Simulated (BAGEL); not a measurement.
# SiH2SCl2 (SMILES S[SiH](Cl)Cl) at HF/3-21G (density fitting with qzvpp-jkfit)

Aim: the vertical ionisation energy of SiH2SCl2 at HF/3-21G (density fitting with qzvpp-jkfit), from 2 runs. 

Program for the calculation: BAGEL 1.2.2.

## 1. The system as given

The species is SiH2SCl2 (6 atoms), meant as a singlet with charge 0. As SMILES, `S[SiH](Cl)Cl`. The coordinates come from a PBE0-D4/def2-TZVP relaxation. This is one conformer, not always the lowest.

Bond lengths: S1–Si2 2.113 Å, Si2–Cl3 2.036 Å, Si2–Cl4 2.042 Å, S1–H5 1.346 Å, Si2–H6 1.474 Å. Angles: S1–Si2–Cl3 105.8°, S1–Si2–Cl4 111.9°, Cl3–Si2–Cl4 110.0°, S1–Si2–H6 113.3°, Cl3–Si2–H6 109.1°, Cl4–Si2–H6 106.7°, Si2–S1–H5 92.9°.

## 2. A single-point energy at HF/3-21G (density fitting with qzvpp-jkfit)

Contents of input.json:

```json
{ "bagel" : [

{
  "title" : "molecule",
  "basis" : "3-21g",
  "df_basis" : "qzvpp-jkfit",
  "angstrom" : true,
  "geometry" : [
    { "atom" : "S", "xyz" : [   -1.479200,    0.743900,   -0.447400 ] },
    { "atom" : "Si", "xyz" : [    0.298900,   -0.115500,    0.304700 ] },
    { "atom" : "Cl", "xyz" : [   -0.078900,   -0.550300,    2.257200 ] },
    { "atom" : "Cl", "xyz" : [    0.810100,   -1.815900,   -0.703600 ] },
    { "atom" : "H", "xyz" : [   -0.968900,    0.884900,   -1.684800 ] },
    { "atom" : "H", "xyz" : [    1.460000,    0.788900,    0.227800 ] }
  ]
},
{ "title" : "hf" },
{ "title" : "print", "file" : "orbitals.molden", "orbitals" : true }

]}
```

Launch:

```console
$ BAGEL_NUM_THREADS=1 BAGEL input.json > input.out
```

The program printed:

```text
* using 1 threads per process

  ===============================================================
  ===============================================================

  *** Geometry ***

  { "atom" : "S", "xyz" : [     -2.795283,      1.405767,     -0.845463 ] },
  { "atom" : "Si", "xyz" : [      0.564839,     -0.218263,      0.575800 ] },
  { "atom" : "Cl", "xyz" : [     -0.149099,     -1.039916,      4.265490 ] },
  { "atom" : "Cl", "xyz" : [      1.530867,     -3.431554,     -1.329611 ] },
  { "atom" : "H", "xyz" : [     -1.830956,      1.672219,     -3.183811 ] },
  { "atom" : "H", "xyz" : [      2.759000,      1.490805,      0.430480 ] },

  Number of auxiliary basis functions:      548

  Since a DF basis is specified, we compute 2- and 3-index integrals:
    o Being stored without compression. Storage requirement is 0.014 GB

  Number of basis functions:       56
  Number of electrons      :       66

    * METHOD: MOLECULE                             0.24

  *** RHF ***

  === Nuclear Repulsion ===
   338.9534496214

      * DIIS with orbital gradients will be used.

  === RHF iteration (3-21g) ===
      0      -1598.70653276          0.01089637           0.07
      1      -1598.78437113          0.00397874           0.06
      2      -1598.79388055          0.00056342           0.06
      3      -1598.79422792          0.00010700           0.06
      4      -1598.79424577          0.00002760           0.06
      5      -1598.79424688          0.00000694           0.06
      6      -1598.79424695          0.00000136           0.06
      7      -1598.79424695          0.00000039           0.06
      8      -1598.79424695          0.00000014           0.06
      9      -1598.79424695          0.00000004           0.06
     10      -1598.79424695          0.00000001           0.06
     11      -1598.79424695          0.00000000           0.06
    * SCF iteration converged.

    * Permanent dipole moment:
           (   -0.505701,    -0.794499,     0.711906) a.u.

    * METHOD: HF                                   0.91

    * METHOD: PRINT                                0.01

  ===============================================================
```

Wall time 1.3 s (1 thread of Arm Neoverse V1, shared host); peak memory 0.1 GiB.

## 3. The doublet cation

Contents of input.json:

```json
{ "bagel": [

{
  "title": "molecule",
  "basis": "3-21g",
  "df_basis": "qzvpp-jkfit",
  "angstrom": true,
  "geometry": [
    { "atom": "S", "xyz": [   -1.479200,    0.743900,   -0.447400 ] },
    { "atom": "Si", "xyz": [    0.298900,   -0.115500,    0.304700 ] },
    { "atom": "Cl", "xyz": [   -0.078900,   -0.550300,    2.257200 ] },
    { "atom": "Cl", "xyz": [    0.810100,   -1.815900,   -0.703600 ] },
    { "atom": "H", "xyz": [   -0.968900,    0.884900,   -1.684800 ] },
    { "atom": "H", "xyz": [    1.460000,    0.788900,    0.227800 ] }
  ]
},
{ "title": "uhf", "charge": 1, "nopen": 1 },
{ "title": "print", "file": "orbitals.molden", "orbitals": true }

]}
```

Launch:

```console
$ BAGEL_NUM_THREADS=1 BAGEL input.json > input.out
```

The program printed:

```text
* using 1 threads per process

  ===============================================================
  ===============================================================

  *** Geometry ***

  { "atom" : "S", "xyz" : [     -2.795283,      1.405767,     -0.845463 ] },
  { "atom" : "Si", "xyz" : [      0.564839,     -0.218263,      0.575800 ] },
  { "atom" : "Cl", "xyz" : [     -0.149099,     -1.039916,      4.265490 ] },
  { "atom" : "Cl", "xyz" : [      1.530867,     -3.431554,     -1.329611 ] },
  { "atom" : "H", "xyz" : [     -1.830956,      1.672219,     -3.183811 ] },
  { "atom" : "H", "xyz" : [      2.759000,      1.490805,      0.430480 ] },

  Number of auxiliary basis functions:      548

  Since a DF basis is specified, we compute 2- and 3-index integrals:
    o Being stored without compression. Storage requirement is 0.014 GB

  Number of basis functions:       56
  Number of electrons      :       66

    * METHOD: MOLECULE                             0.24

  *** Open-shell HF ***

  === Nuclear Repulsion ===
   338.9534496214

      * DIIS with orbital gradients will be used.

  === UHF iteration (3-21g) ===
      0      -1598.27509944          0.02544333           0.13
      1      -1598.39824813          0.01015833           0.12
      2      -1598.41443610          0.00411651           0.12
      3      -1598.41779403          0.00097211           0.12
      4      -1598.41854526          0.00039598           0.12
      5      -1598.41873001          0.00027669           0.12
      6      -1598.41885757          0.00018777           0.12
      7      -1598.41893132          0.00010361           0.12
      8      -1598.41895343          0.00004344           0.12
      9      -1598.41895702          0.00002252           0.12
     10      -1598.41895839          0.00000911           0.12
     11      -1598.41895864          0.00000331           0.12
     12      -1598.41895868          0.00000154           0.13
     13      -1598.41895869          0.00000074           0.13
     14      -1598.41895869          0.00000052           0.13
     15      -1598.41895869          0.00000034           0.13
     16      -1598.41895869          0.00000021           0.12
     17      -1598.41895869          0.00000014           0.12
     18      -1598.41895869          0.00000008           0.12
     19      -1598.41895869          0.00000004           0.12
     20      -1598.41895869          0.00000002           0.12
     21      -1598.41895869          0.00000001           0.12
    * SCF iteration converged.

    * S^2 (UHF) is 0.7563

    * Permanent dipole moment:
           (    0.893442,    -2.218638,     1.857050) a.u.

    * METHOD: UHF                                  2.87

    * METHOD: PRINT                                0.01

  ===============================================================
```

Wall time 3.3 s (1 thread of Arm Neoverse V1, shared host); peak memory 0.1 GiB.

## 4. What came out

At HF/3-21G (density fitting with qzvpp-jkfit):

| quantity | value |
| --- | --- |
| singlet SiH2SCl2: total energy | -1598.79425 Eh |
| singlet SiH2SCl2: dipole moment | 3.00 D |
| singlet SiH2SCl2: HOMO energy | -11.59 eV |
| singlet SiH2SCl2: LUMO energy | 2.86 eV |
| singlet SiH2SCl2: HOMO–LUMO gap | 14.45 eV |
| doublet cation: total energy | -1598.41896 Eh |
| doublet cation: ⟨S²⟩ | 0.756 |
| vertical ionisation energy (to the doublet cation) | 10.212 eV |

**Reading.** Removing an electron at fixed nuclei costs 10.21 eV (985 kJ/mol). The negative HOMO energy of the first species, 11.59 eV, lies 1.37 eV above that difference.
